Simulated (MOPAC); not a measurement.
# C2H4OSi (SMILES OC#C[SiH3]): MNDOD

What is the vertical ionisation energy of C2H4OSi at MNDOD? 

The results are computed with MOPAC 23.2.5.

2 further runs of the same task are left out: 2 set aside as unsound or not needed.

### Step 1. The system as given

The species is C2H4OSi (8 atoms), meant as a singlet with charge 0. As SMILES, `OC#C[SiH3]`. The shape was relaxed beforehand at MNDOD.

Bond lengths: O1–C2 1.308 Å, C2–C3 1.208 Å, C3–Si4 1.789 Å, O1–H5 0.954 Å, Si4–H6 1.412 Å, Si4–H7 1.413 Å, Si4–H8 1.412 Å. Angles: O1–C2–C3 176.0°, C2–C3–Si4 179.9°, C2–O1–H5 111.3°, C3–Si4–H6 110.5°, C3–Si4–H7 109.7°, C3–Si4–H8 110.5°, H6–Si4–H7 108.7°, H6–Si4–H8 108.6°, H7–Si4–H8 108.7°.

### Step 2. Vibrational wavenumbers at MNDOD

mol.mop

```
MNDOD FORCE THERMO(298,398,100) AUX(PRECISION=9) THREADS=1
frequencies of C2H4OSi

O      2.569085 1     0.948061 1     0.495926 1
C      1.362208 1     0.503755 1     0.255840 1
C      0.247163 1     0.063006 1     0.111734 1
Si    -1.404917 1    -0.590736 1    -0.099278 1
H      2.927803 1     1.402703 1    -0.262012 1
H     -2.298371 1     0.018699 1     0.808735 1
H     -1.852868 1    -0.336620 1    -1.414937 1
H     -1.417509 1    -1.985221 1     0.122536 1
```

Launch:

```console
$ mopac mol.mop
```

mol.out, cut to the lines that bear on the results:

```text
MOPAC v23.2.5
MNDOD CALCULATION RESULTS
[...]
           Empirical Formula: C2 H4 O Si  =     8 atoms
      MOLECULAR POINT GROUP   :   Cs
[...]
 DIPOLE           X         Y         Z       TOTAL
 POINT-CHG.    -0.815    -0.874    -0.001     1.195
 HYBRID        -0.811    -0.688    -0.000     1.063
 SUM           -1.626    -1.562    -0.001     2.255
          GRADIENT NORM =   0.01109
[...]
          ZERO POINT ENERGY      33.439 KCAL/MOL
[...]
 FREQUENCY           121.41         Si4 -- H 6         +29.8% (143.8%)      0.4%
[...]
 FREQUENCY           196.89         C 3 -- Si4         +36.9% (175.6%)      0.0%
[...]
 FREQUENCY          2383.16         Si4 -- H 7         +45.1% ( 67.9%)     99.0%
[...]
 FREQUENCY          2398.65         Si4 -- H 7         +48.3% ( 71.0%)     99.3%
[...]
 FREQUENCY          2438.38         C 2 -- C 3         +54.1% ( 90.5%)    100.0%
[...]
 FREQUENCY          3923.29         O 1 -- H 5         +99.6% (100.0%)     99.9%
[...]
   TEMP. (K)   PARTITION FUNCTION   H.O.F.    ENTHALPY  HEAT CAPACITY ENTROPY
                                   KCAL/MOL   CAL/MOLE    CAL/K/MOL  CAL/K/MOL
 298.00  VIB.     0.7869D+01                  1678.6141    11.5556     9.7326
         ROT.     0.4418D+05                   888.3052     2.9809    24.2369
         INT.     0.3477D+06                  2566.9193    14.5365    33.9695
         TRA.     0.5924D+27                  1480.5087     4.9681    38.7423
         TOT.                       -1.553    4047.4280    19.5046    72.7118
 298.00  VIB.     0.7869D+01                  1678.6141    11.5556     9.7326
         ROT.     0.4418D+05                   888.3052     2.9809    24.2369
[...]
           FORCE CONSTANT IN CARTESIAN COORDINATES (Millidynes/A)
    ATOM   CHEMICAL       X               Y               Z
   NUMBER   SYMBOL  FORCE CONSTANT  FORCE CONSTANT  FORCE CONSTANT
      1       O       13.201850        8.531461        0.251874
      2       C       27.732281        1.991100        1.243483
      3       C       20.949224        1.226778        1.094984
      4      Si        6.383250        5.566966        5.555915
      5       H        2.315032        7.404277        0.006657
      6       H        0.742095        1.126842        2.316658
      7       H        0.898035        2.828186        0.408111
      8       H        0.742339        1.125785        2.317472
[...]
 * JOB ENDED NORMALLY *
[...]
```

Wall time 0.08 s (1 thread of Intel Xeon 6975P-C (Granite Rapids), shared host).

### Step 3. The doublet cation: the energy at MNDOD

calc.mop

```
MNDOD CHARGE=1 DISP 1SCF DOUBLET UHF AUX(PRECISION=9) THREADS=1
C2H4OSi energy

O 2.569085 1 0.948061 1 0.495926 1
C 1.362208 1 0.503755 1 0.255840 1
C 0.247163 1 0.063006 1 0.111734 1
Si -1.404917 1 -0.590736 1 -0.099278 1
H 2.927803 1 1.402703 1 -0.262012 1
H -2.298371 1 0.018699 1 0.808735 1
H -1.852868 1 -0.336620 1 -1.414937 1
H -1.417509 1 -1.985221 1 0.122536 1
```

Launch:

```console
$ mopac calc.mop
```

calc.out, cut to the lines that bear on the results:

```text
MOPAC v23.2.5
MNDOD CALCULATION RESULTS
[...]
           Empirical Formula: C2 H4 O Si  =     8 atoms
      MOLECULAR POINT GROUP   :   Cs
[...]
     SCF FIELD WAS ACHIEVED
[...]
                              SUM =        233.10731 KCAL/MOL = FINAL HEAT OF FORMATION
          TOTAL ENERGY            =       -709.33912 EV
          ELECTRONIC ENERGY       =      -1872.77964 EV
          CORE-CORE REPULSION     =       1163.44052 EV
          COSMO AREA              =        119.41 SQUARE ANGSTROMS
          COSMO VOLUME            =        104.53 CUBIC ANGSTROMS
          IONIZATION POTENTIAL    =         17.549698 EV
          ALPHA SOMO LUMO (EV)    =        -17.593 -6.447
          BETA  SOMO LUMO (EV)    =        -17.550 -9.775
          NO. OF ALPHA ELECTRONS  =         11
          NO. OF BETA  ELECTRONS  =         10
          MOLECULAR WEIGHT        =         72.1385         POINT GROUP:  Cs
[...]
              NET ATOMIC CHARGES AND DIPOLE CONTRIBUTIONS
  ATOM NO.   TYPE          CHARGE      No. of ELECS.   s-Pop       p-Pop       d-Pop
    1          O           0.092818        5.9072     1.79222     4.11496
    2          C           0.181390        3.8186     1.18956     2.62905
    3          C          -0.022560        4.0226     1.34270     2.67986
    4         Si           1.179190        2.8208     0.98334     1.65889     0.17857
    5          H           0.284186        0.7158     0.71581
    6          H          -0.234636        1.2346     1.23464
    7          H          -0.245278        1.2453     1.24528
    8          H          -0.235109        1.2351     1.23511
 DIPOLE           X         Y         Z       TOTAL
 POINT-CHG.     3.499     1.743    -0.457     3.936
 HYBRID         1.020     0.616    -0.414     1.261
 SUM            4.519     2.358    -0.871     5.171
[...]
                    (S**2)  =    0.781765
[...]
 * JOB ENDED NORMALLY *
[...]
```

It took 0.04 s on 1 thread of Intel Xeon 6975P-C (Granite Rapids), shared host.

### Step 4. What came out

Level: MNDOD.

| quantity | value |
| --- | --- |
| run 2, MNDOD: heat of formation | -1.6 kcal/mol |
| run 2, MNDOD: lowest harmonic wavenumber | 121 cm⁻¹ |
| run 2, MNDOD: highest harmonic wavenumber | 3923 cm⁻¹ |
| run 2, MNDOD: zero-point energy | 139.9 kJ/mol |
| doublet cation: total energy | -26.06773 Eh |
| doublet cation: HOMO energy (over α and β) | -17.55 eV |
| doublet cation: LUMO energy (over α and β) | -9.78 eV |
| doublet cation: heat of formation | 233.1 kcal/mol |
| doublet cation: ⟨S²⟩ | 0.782 |
| vertical ionisation energy (to the doublet cation) | 10.176 eV |

The vertical ionisation energy comes to 10.18 eV (235 kcal/mol). All 18 modes (run 2, MNDOD) are real, so the shape is a minimum at this level.
